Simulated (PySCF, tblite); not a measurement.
**C4H12BrNSi2: geometry, infrared bands and NMR shifts**

Aim: predict the infrared bands and NMR shifts of C4H12BrNSi2 (`[SiH3]CN([SiH2]Br)C1CC1`).

Computed with tblite 0.8.0 and PySCF 2.14.0, with density-fitted response routines of our own, on a single molecule in the gas phase. Atoms are numbered from 0 throughout.

**1. The molecule as given**

20 atoms, charge 0, multiplicity 1; geometry from: force field or distance geometry start.

Bonds of the start (Å): Si0–C1 1.89, C1–N2 1.48, N2–Si3 1.73, Si3–Br4 2.23, N2–C5 1.50, C5–C6 1.51, C6–C7 1.49, C7–C5 1.50, Si0–H8 1.49, Si0–H9 1.48, Si0–H10 1.49, C1–H11 1.09, C1–H12 1.11, Si3–H13 1.47, Si3–H14 1.48, C5–H15 1.09, C6–H16 1.08, C6–H17 1.09, C7–H18 1.08, C7–H19 1.09.

**2. Geometry optimisation with GFN2-xTB**

Job settings and geometry (Å):

```
{"job": {"kind": "relax", "xc": "GFN2-xTB", "basis": "xTB"}, "charge": 0, "multiplicity": 1}
Si     2.577300    -0.029000    -0.665100
C      1.080200    -0.929300     0.044700
N      0.010400    -0.022500     0.508000
Si     0.014100     0.705100     2.081100
Br    -0.625500    -0.847900     3.543900
C     -1.290800    -0.375000    -0.151000
C     -2.213800     0.711100    -0.641400
C     -1.460900    -0.127300    -1.622100
H      3.189000     0.866800     0.352400
H      3.595400    -1.007400    -1.092000
H      2.174500     0.787100    -1.847600
H      0.722300    -1.613400    -0.730300
H      1.401900    -1.586900     0.884500
H     -0.921300     1.842200     2.105200
H      1.392800     1.141100     2.401400
H     -1.762400    -1.271900     0.260400
H     -1.915900     1.748800    -0.536600
H     -3.281900     0.537600    -0.533000
H     -0.670700     0.347900    -2.178400
H     -2.019800    -0.866600    -2.187100
```

Command:

```console
$ OMP_NUM_THREADS=1 python probes_run.py task.json out
```

One launch serves the whole session: the jobs run in the order shown.

Log:

```text
step      E/eV     max force
  0    -685.48893    1.780
  1    -685.58331    0.811
  2    -685.62189    0.508
  3    -685.64006    0.331
  4    -685.65270    0.247
  5    -685.66067    0.206
  6    -685.66850    0.215
  7    -685.67342    0.187
  8    -685.67822    0.204
  9    -685.68220    0.166
 10    -685.68536    0.139
 11    -685.68753    0.132
 12    -685.68910    0.090
 13    -685.69030    0.095
 14    -685.69127    0.071
 15    -685.69209    0.091
 16    -685.69288    0.094
 17    -685.69371    0.082
 18    -685.69455    0.076
 19    -685.69532    0.061
 20    -685.69603    0.067
 21    -685.69678    0.070
 22    -685.69771    0.096
 23    -685.69891    0.108
 24    -685.70026    0.088
 25    -685.70138    0.083
 26    -685.70209    0.064
 27    -685.70259    0.055
 28    -685.70303    0.051
 29    -685.70341    0.051
 30    -685.70369    0.047
 31    -685.70392    0.038
 32    -685.70413    0.031
 33    -685.70434    0.034
 34    -685.70451    0.028
 35    -685.70463    0.025
 36    -685.70475    0.026
 37    -685.70491    0.036
 38    -685.70511    0.038
 39    -685.70535    0.035
 40    -685.70556    0.035
 41    -685.70573    0.028
 42    -685.70587    0.032
 43    -685.70601    0.032
 44    -685.70616    0.033
 45    -685.70634    0.030
 46    -685.70651    0.038
 47    -685.70665    0.035
 48    -685.70676    0.026
 49    -685.70688    0.027
 50    -685.70701    0.028
 51    -685.70716    0.035
 52    -685.70731    0.034
 53    -685.70746    0.033
 54    -685.70763    0.036
 55    -685.70782    0.031
 56    -685.70802    0.038
 57    -685.70820    0.035
 58    -685.70836    0.030
 59    -685.70854    0.034
 60    -685.70873    0.039
 61    -685.70891    0.041
 62    -685.70909    0.030
 63    -685.70928    0.043
 64    -685.70949    0.041
 65    -685.70971    0.044
 66    -685.70996    0.050
 67    -685.71022    0.055
 68    -685.71050    0.061
 69    -685.71075    0.038
 70    -685.71095    0.028
 71    -685.71110    0.034
 72    -685.71128    0.054
 73    -685.71149    0.054
 74    -685.71169    0.029
 75    -685.71186    0.030
 76    -685.71204    0.041
 77    -685.71229    0.068
 78    -685.71269    0.082
 79    -685.71316    0.065
 80    -685.71350    0.037
 81    -685.71364    0.024
 82    -685.71376    0.026
 83    -685.71388    0.024
 84    -685.71414    0.029
 85    -685.71438    0.034
 86    -685.71463    0.030
 87    -685.71483    0.026
 88    -685.71501    0.023
 89    -685.71517    0.021
 90    -685.71529    0.020
 91    -685.71539    0.023
 92    -685.71549    0.026
 93    -685.71560    0.023
 94    -685.71573    0.027
 95    -685.71589    0.026
 96    -685.71604    0.029
 97    -685.71619    0.027
 98    -685.71632    0.025
 99    -685.71647    0.026
100    -685.71665    0.029
101    -685.71693    0.045
102    -685.71709    0.050
103    -685.71758    0.047
104    -685.71792    0.042
105    -685.71844    0.040
106    -685.71874    0.053
107    -685.71924    0.059
108    -685.71969    0.056
109    -685.72038    0.067
110    -685.72146    0.095
111    -685.72335    0.122
112    -685.72587    0.139
113    -685.72146    0.321
114    -685.72935    0.101
115    -685.73117    0.089
116    -685.73425    0.211
117    -685.73628    0.108
118    -685.73831    0.121
119    -685.74166    0.149
120    -685.74486    0.115
121    -685.74878    0.142
122    -685.75261    0.127
123    -685.75417    0.181
124    -685.75729    0.103
125    -685.75858    0.148
126    -685.76087    0.089
127    -685.76285    0.115
128    -685.76428    0.094
129    -685.76682    0.114
130    -685.77002    0.092
131    -685.77304    0.109
132    -685.77470    0.146
133    -685.77599    0.143
134    -685.77717    0.083
135    -685.77843    0.058
136    -685.77928    0.058
137    -685.77998    0.066
138    -685.78070    0.060
139    -685.78140    0.041
140    -685.78199    0.044
141    -685.78243    0.054
142    -685.78271    0.045
143    -685.78296    0.041
144    -685.78322    0.027
145    -685.78354    0.029
146    -685.78371    0.033
147    -685.78387    0.031
148    -685.78402    0.032
149    -685.78421    0.025
150    -685.78441    0.031
151    -685.78460    0.031
152    -685.78478    0.029
153    -685.78495    0.029
154    -685.78511    0.026
155    -685.78526    0.031
156    -685.78543    0.031
157    -685.78564    0.026
158    -685.78588    0.030
159    -685.78613    0.035
160    -685.78634    0.036
161    -685.78654    0.032
162    -685.78673    0.032
163    -685.78694    0.031
164    -685.78715    0.036
165    -685.78738    0.043
166    -685.78771    0.039
167    -685.78820    0.035
168    -685.78881    0.044
169    -685.78942    0.051
170    -685.79006    0.057
171    -685.79067    0.051
172    -685.79119    0.066
173    -685.79176    0.061
174    -685.79252    0.065
175    -685.79330    0.079
176    -685.79423    0.076
177    -685.79554    0.072
178    -685.79669    0.094
179    -685.79788    0.109
180    -685.79904    0.102
181    -685.80071    0.095
182    -685.80380    0.082
183    -685.80557    0.101
184    -685.80475    0.221
185    -685.80774    0.097
186    -685.80876    0.072
187    -685.80955    0.059
188    -685.81013    0.064
189    -685.81078    0.052
190    -685.81140    0.041
191    -685.81184    0.043
192    -685.81226    0.044
193    -685.81265    0.037
194    -685.81305    0.035
195    -685.81344    0.037
196    -685.81377    0.041
197    -685.81405    0.049
198    -685.81429    0.042
199    -685.81462    0.036
200    -685.81491    0.025
201    -685.81525    0.037
202    -685.81543    0.032
203    -685.81562    0.025
204    -685.81580    0.023
205    -685.81599    0.024
206    -685.81615    0.030
207    -685.81629    0.026
208    -685.81640    0.021
209    -685.81651    0.021
210    -685.81660    0.024
211    -685.81675    0.028
212    -685.81692    0.021
213    -685.81709    0.022
214    -685.81730    0.029
215    -685.81759    0.042
216    -685.81803    0.054
217    -685.81861    0.063
218    -685.81926    0.057
219    -685.81983    0.050
220    -685.82028    0.057
221    -685.82073    0.050
222    -685.82130    0.041
223    -685.82165    0.047
224    -685.82217    0.060
225    -685.82271    0.054
226    -685.82317    0.035
227    -685.82341    0.037
228    -685.82355    0.044
229    -685.82372    0.041
230    -685.82393    0.029
231    -685.82413    0.031
232    -685.82435    0.039
233    -685.82461    0.051
234    -685.82501    0.060
235    -685.82548    0.051
236    -685.82599    0.045
237    -685.82647    0.054
238    -685.82693    0.049
239    -685.82730    0.073
240    -685.82790    0.047
241    -685.82856    0.044
242    -685.82903    0.038
243    -685.82945    0.042
244    -685.82968    0.027
245    -685.82982    0.019
246    -685.82992    0.019
247    -685.83002    0.022
248    -685.83014    0.024
249    -685.83022    0.021
250    -685.83029    0.017
251    -685.83035    0.018
252    -685.83042    0.015
253    -685.83048    0.014
254    -685.83052    0.012
255    -685.83054    0.008
```

Step by step: (not every step is listed)

```csv
step,energy from step 0 (eV),largest force (eV/Å)
0,0.0000,1.7801
1,-0.0944,0.8110
2,-0.1330,0.5084
3,-0.1511,0.3315
4,-0.1638,0.2466
5,-0.1717,0.2063
6,-0.1796,0.2155
7,-0.1845,0.1866
8,-0.1893,0.2042
32,-0.2152,0.0309
56,-0.2191,0.0381
80,-0.2246,0.0373
104,-0.2290,0.0423
128,-0.2754,0.0942
152,-0.2958,0.0290
176,-0.3053,0.0755
200,-0.3260,0.0254
224,-0.3332,0.0601
248,-0.3412,0.0236
250,-0.3414,0.0173
251,-0.3414,0.0185
252,-0.3415,0.0153
253,-0.3415,0.0143
254,-0.3416,0.0124
255,-0.3416,0.0084
```

Close pairs (by a distance rule), those that changed most:

```csv
bond,before (Å),after (Å),change (Å)
N2–C5,1.501,1.422,-0.078
Si0–C1,1.886,1.915,+0.029
Si0–H10,1.492,1.464,-0.028
N2–Si3,1.733,1.706,-0.027
C1–H12,1.114,1.091,-0.023
Si0–H8,1.487,1.465,-0.022
C1–N2,1.477,1.458,-0.019
Si3–H14,1.481,1.464,-0.017
```

The final coordinates are the input of the step that follows.

**3. Vibrational analysis with GFN2-xTB**

Job settings and geometry (Å):

```
{"job": {"kind": "ir", "xc": "GFN2-xTB", "basis": "xTB"}, "charge": 0, "multiplicity": 1}
Si     2.264604    -0.524780    -0.806344
C      0.954910    -1.282685     0.366584
N     -0.190911    -0.431789     0.663109
Si    -0.234512     0.732441     1.909054
Br     1.214070     0.098426     3.457779
C     -1.120240    -0.363942    -0.411346
C     -2.152528     0.708874    -0.525282
C     -1.004007     0.678202    -1.489846
H      2.573842     0.825894    -0.330916
H      3.441296    -1.386974    -0.751541
H      1.735929    -0.458669    -2.170218
H      0.571210    -2.219113    -0.054230
H      1.435189    -1.549812     1.309240
H     -1.533533     0.700752     2.566750
H      0.200635     2.088274     1.567961
H     -1.423361    -1.357127    -0.736892
H     -2.177592     1.503792     0.202160
H     -3.132081     0.424209    -0.879365
H     -0.240632     1.432611    -1.375914
H     -1.187436     0.392094    -2.513778
```

Log:

```text
mode    cm-1     km/mol
  1      29.5      2.46
  2      44.2      1.35
  3      74.2      4.42
  4     106.5      2.67
  5     132.2      5.50
  6     150.3      4.49
  7     168.1      2.91
  8     249.0      1.45
  9     332.9      0.58
 10     423.5     10.04
 11     444.8      8.18
 12     455.6      8.76
 13     505.1     25.35
 14     521.5     89.87
 15     539.8     48.89
 16     628.7      6.37
 17     668.8     32.63
 18     735.8      6.14
 19     757.3     44.99
 20     767.8    368.03
 21     783.7    231.42
 22     789.2    407.54
 23     795.5    310.96
 24     798.5     30.10
 25     803.9    168.93
 26     855.4      1.97
 27     937.3     21.10
 28     975.5     25.05
 29    1034.4     10.12
 30    1061.0      0.56
 31    1083.8      2.23
 32    1100.3      2.80
 33    1152.0     11.66
 34    1155.0     15.54
 35    1166.8     65.53
 36    1255.4     31.40
 37    1284.8      4.83
 38    1338.5     76.21
 39    1379.6     52.62
 40    1435.2      0.44
 41    1477.1      7.65
 42    1485.3     27.46
 43    2238.2    186.76
 44    2259.0    379.03
 45    2265.2    234.08
 46    2303.8    292.88
 47    2322.4    205.30
 48    2911.5     49.24
 49    2975.8     31.01
 50    2978.3     41.77
 51    3087.5      9.31
 52    3090.0     20.10
 53    3100.2     16.20
 54    3115.6     70.29
```

Which atoms move in the most intense modes:

```csv
cm⁻¹,km/mol,atoms
768,368.0,"H14 25 %, H13 23 %, H10 15 %"
784,231.4,"H8 24 %, H10 21 %, H14 17 %, H13 16 %"
789,407.5,"H9 27 %, H10 17 %, C1 14 %, H12 13 %"
796,311.0,"H10 33 %, H8 23 %"
2259,379.0,H8 86 %
2265,234.1,H10 93 %
2304,292.9,H9 96 %
2322,205.3,H13 92 %
```

**4. Nuclear shieldings: PBE0/pcSseg-1**

The job, as its differences from that of step 3:

```diff
@@ -1,2 +1,2 @@
-{"job": {"kind": "ir", "xc": "GFN2-xTB", "basis": "xTB"}, "charge": 0, "multiplicity": 1}
+{"job": {"kind": "nmr", "xc": "PBE0", "basis": "pcSseg-1"}, "charge": 0, "multiplicity": 1}
 Si     2.264604    -0.524780    -0.806344
```

With the program's defaults for keys left out, this is: GIAO PBE0/pcSseg-1 NMR shielding, non-relativistic, gas phase.

Log:

```text
coarse grid: 75664 points
cycle   1  E = -3366.3791410047  dE = -2.921e-01  |g| = 7.669e-01  |ddm| = 4.114e+00
cycle   2  E = -3366.3765108819  dE =  2.630e-03  |g| = 5.210e-01  |ddm| = 8.491e-01
cycle   3  E = -3366.4158940191  dE = -3.938e-02  |g| = 1.964e-01  |ddm| = 6.522e-01
cycle   4  E = -3366.4242243357  dE = -8.330e-03  |g| = 5.065e-02  |ddm| = 2.399e-01
cycle   5  E = -3366.4247228733  dE = -4.985e-04  |g| = 1.309e-02  |ddm| = 6.276e-02
cycle   6  E = -3366.4247605687  dE = -3.770e-05  |g| = 1.754e-03  |ddm| = 1.166e-02
cycle   7  E = -3366.4247610355  dE = -4.668e-07  |g| = 5.711e-04  |ddm| = 2.270e-03
final grid: 157216 points
cycle   8  E = -3366.4246887556  dE = -2.447e-07  |g| = 6.684e-04  |ddm| = 4.164e-03
cycle   9  E = -3366.4246887208  dE =  3.474e-08  |g| = 7.882e-04  |ddm| = 1.315e-03
cycle  10  E = -3366.4246888588  dE = -1.379e-07  |g| = 6.535e-05  |ddm| = 6.715e-04
cycle  11  E = -3366.4246888597  dE = -8.786e-10  |g| = 1.611e-05  |ddm| = 8.501e-05
converged SCF energy = -3366.4246888597

GIAO shielding tensors (ppm)
atom      isotropic    diamagn.    paramagn.     s11        s22        s33       span
  0 Si     427.807     880.243    -452.437    405.006    418.443    459.972     54.967
  1 C      150.572     247.626     -97.054    126.543    134.424    190.750     64.207
  2 N      235.653     328.616     -92.963    195.983    220.848    290.129     94.146
  3 Si     375.854     879.510    -503.656    329.628    380.082    417.851     88.223
  4 Br    2739.949    3126.293    -386.343   2547.037   2798.936   2873.875    326.838
  5 C      150.226     244.463     -94.237    114.966    124.381    211.329     96.363
  6 C      183.281     257.863     -74.582    155.676    178.211    215.956     60.280
  7 C      177.586     253.423     -75.838    143.963    172.098    216.696     72.734
  8 H       27.925      30.004      -2.079     24.651     27.367     31.757      7.106
  9 H       28.095      29.072      -0.977     24.570     25.410     34.306      9.736
 10 H       27.450      30.080      -2.630     23.037     27.622     31.692      8.655
 11 H       29.286      30.690      -1.404     24.606     27.891     35.360     10.753
 12 H       27.821      30.899      -3.078     21.029     30.124     32.309     11.280
 13 H       26.121      29.207      -3.086     20.395     26.295     31.673     11.278
 14 H       26.036      29.647      -3.611     20.455     26.182     31.470     11.015
 15 H       29.493      31.688      -2.195     22.601     27.880     37.999     15.397
 16 H       30.885      32.939      -2.053     24.489     29.843     38.325     13.835
 17 H       30.985      30.787       0.197     24.783     26.080     42.090     17.307
 18 H       31.616      32.779      -1.163     27.305     29.357     38.186     10.881
 19 H       31.204      31.468      -0.263     25.677     26.604     41.332     15.655
```

It took 2 min on 1 thread of Arm Neoverse N1, shared host; peak memory 1.1 GiB.

Shifts follow as δ = σ(reference) − σ, with reference shieldings (ppm) from runs at the same level and on the same kind of geometry: 1H TMS 31.72, 13C TMS 186.9, 29Si TMS 349.2, 15N NH3 267.7, 79Br HBr 2622. The references are single molecules in the gas phase, so shifts against H2O, NH3, PH3, H3PO4 or CFCl3 are not on the usual liquid scales and can be off by tens of ppm. Atoms listed in one row are averaged.

```csv
atoms,environment,σ (ppm),δ (ppm),δ scaled to CDCl3
C5,three-membered-ring carbon,150.2,36.7,33.9
C1,sp3 CH2 bonded to N and Si,150.6,36.4,33.6
"C6, C7",three-membered-ring carbon,180.4,6.5,4.4
"H13, H14","hydrogen on a silicon bonded to Br, N",26.08,5.64,–
"H8, H9, H10",hydrogen on a silicon bonded to C,27.82,3.89,–
"H11, H12",hydrogen on an sp3 CH2 bonded to N and Si,28.55,3.16,3.09
H15,hydrogen on a three-membered-ring carbon,29.49,2.22,2.20
"H17, H19",hydrogen on a three-membered-ring carbon,31.09,0.62,0.69
"H16, H18",hydrogen on a three-membered-ring carbon,31.25,0.47,0.54
Si3,"silicon bonded to Br, N, 2 H",375.9,-26.7,–
Si0,"silicon bonded to C, 3 H",427.8,-78.6,–
N2,"nitrogen bonded to 2 C, Si",235.7,32.1,–
Br4,bromine bonded to Si,2740,-118,–
```

The scaled column applies a straight-line fit of computed shieldings to shifts measured in CDCl3, with any fitted terms for Cl, Br or S neighbours (root-mean-square error 0.16 ppm for H, 1.9 ppm for C).

Charges from the same density, by scheme (e):

```csv
atoms,Mulliken,IAO,Hirshfeld,ESP fit
Si0,0.47,0.58,0.30,0.36
C1,-0.28,-0.41,-0.11,-0.22
N2,-0.74,-0.51,-0.17,-0.32
Si3,0.81,0.84,0.35,0.13
Br4,-0.40,-0.27,-0.10,-0.13
C5,-0.01,-0.03,0.01,0.22
"C6, C7",-0.22,-0.31,-0.09,-0.36
```

Mayer bond orders: Si0–C1 0.91, C1–N2 0.92, N2–Si3 0.99, Si3–Br4 0.90, N2–C5 0.94, C5–C6 1.00, C6–C7 0.95, C7–C5 0.94.

Ring of atoms C5, C6, C7: NICS(0) -40.7, NICS(1) -8.2, NICS(1)zz -21.4 ppm (means of both faces).

In rings of three or four atoms NICS is ruled by the nearby σ bonds, so it says little on aromaticity.

The fields below are evaluated on a grid from the run's orbitals.

Frontier orbitals at PBE0/pcSseg-1, with the share of their density that lies nearest to each atom:

```csv
orbital,energy (eV),lies on
HOMO,-6.29,"N2 48 %; C1, C7 about 8 % each"
LUMO,0.20,"Si3 23 %; Br4 18 %; H13, H14, H16 about 11 % each"
```

ELF in a plane through or near 8 of the atoms.

Values, 10 rows by 14 columns:
```
0.00 0.00 0.00 0.00 0.00 0.01 0.00 0.00 0.00 0.00 0.00 0.00 0.00 0.00
0.00 0.00 0.00 0.01 0.28 0.76 0.76 0.19 0.00 0.00 0.00 0.00 0.00 0.00
0.00 0.00 0.00 0.17 0.78 0.56 0.40 0.23 0.67 0.93 0.03 0.00 0.00 0.00
0.00 0.00 0.00 0.03 0.53 0.70 0.68 0.82 0.63 0.83 0.01 0.00 0.00 0.00
0.00 0.00 0.01 0.01 0.04 0.06 0.39 0.80 0.07 0.80 0.96 0.05 0.00 0.00
0.00 0.02 0.96 0.93 0.09 0.54 0.09 0.15 0.27 0.33 0.57 0.12 0.00 0.00
0.00 0.04 0.99 0.99 0.20 0.89 0.29 0.47 0.21 0.66 0.13 0.04 0.00 0.00
0.00 0.00 0.03 0.05 0.62 1.00 0.83 0.12 0.99 0.98 0.01 0.00 0.00 0.00
0.00 0.00 0.00 0.00 0.00 0.03 0.00 0.00 0.00 0.00 0.00 0.00 0.00 0.00
0.00 0.00 0.00 0.00 0.00 0.00 0.00 0.00 0.00 0.00 0.00 0.00 0.00 0.00
```
The map spans 12.5 Å across and 12.0 Å up, centred on the molecule. Atoms in the plane (x, y in Å): Si0 (-2.2, -0.9), Si3 (0.3, 2.0), Br4 (-1.4, 3.4), C7 (1.3, -1.3), H9 (-3.6, -1.1), H10 (-1.6, -2.3), H16 (2.5, 0.5), H19 (1.5, -2.4).

log10 of the density (e/Å³) in the same plane.

Ten even steps from '0' (-4.0) to '9' (1.7):
```
0000000001111100000000000000
0000000123333321000000000000
0000002345555432211000000000
0000013456776543332210000000
0000023457997655544321000000
0000013456777666665321000000
0000012345666698665321000000
0000012334455687554433100000
0001223344455666556654320000
0012334455555665567765321000
0123455666655556667765431000
0124567689655466777665431000
0123456666665456776544321000
0012344556765456776432100000
0001223345654345665421000000
0000011233333223343210000000
0000000112221111111000000000
0000000000000000000000000000
0000000000000000000000000000
0000000000000000000000000000
```
The map spans 12.5 Å across and 12.0 Å up, centred on the molecule. Atoms in the plane (x, y in Å): Si0 (-2.2, -0.9), Si3 (0.3, 2.0), Br4 (-1.4, 3.4), C7 (1.3, -1.3), H9 (-3.6, -1.1), H10 (-1.6, -2.3), H16 (2.5, 0.5), H19 (1.5, -2.4).

On the surface of density 0.002 e/bohr³ the electrostatic potential runs from -0.62 V near Br4 to 1.04 V near H16.

**5. Outcome**

| quantity | value |
| --- | --- |
| strongest single infrared mode (GFN2-xTB) | 789 cm⁻¹, 408 km/mol |
| zero-point energy (GFN2-xTB) | 92.3 kcal/mol |
| 13C shifts against TMS (PBE0/pcSseg-1, means over atoms taken as alike) | 36.7, 36.4, 6.5 ppm |
| 1H shifts against TMS (PBE0/pcSseg-1, means over atoms taken as alike) | 5.64, 3.89, 3.16, 2.22, 0.62, 0.47 ppm |
| 29Si shifts against TMS (PBE0/pcSseg-1) | -26.7, -78.6 ppm |
| 15N shifts against NH3 (PBE0/pcSseg-1) | 32.1 ppm |
| 79Br shifts against HBr (PBE0/pcSseg-1) | -118 ppm |
| surface potential, least and greatest | -0.62 V and 1.04 V |

What this shows: The optimisation took 255 steps and gained 0.342 eV; among the close pairs (by a distance rule), N2–C5 changed most, from 1.501 to 1.422 Å. No mode is imaginary among the 54: a minimum at this level. The strongest single mode, at 789 cm⁻¹, is spread over several atoms, H9, H10, C1, H12 among them. Unscaled tight-binding wavenumbers are off by several per cent, some by more. Its intensities can rank the bands wrongly. At PBE0/pcSseg-1: The largest span, 327 ppm, is at Br4, where the paramagnetic term is -386 ppm. Spin-orbit coupling is left out, which matters for shieldings and couplings at and beside the heavy atoms.
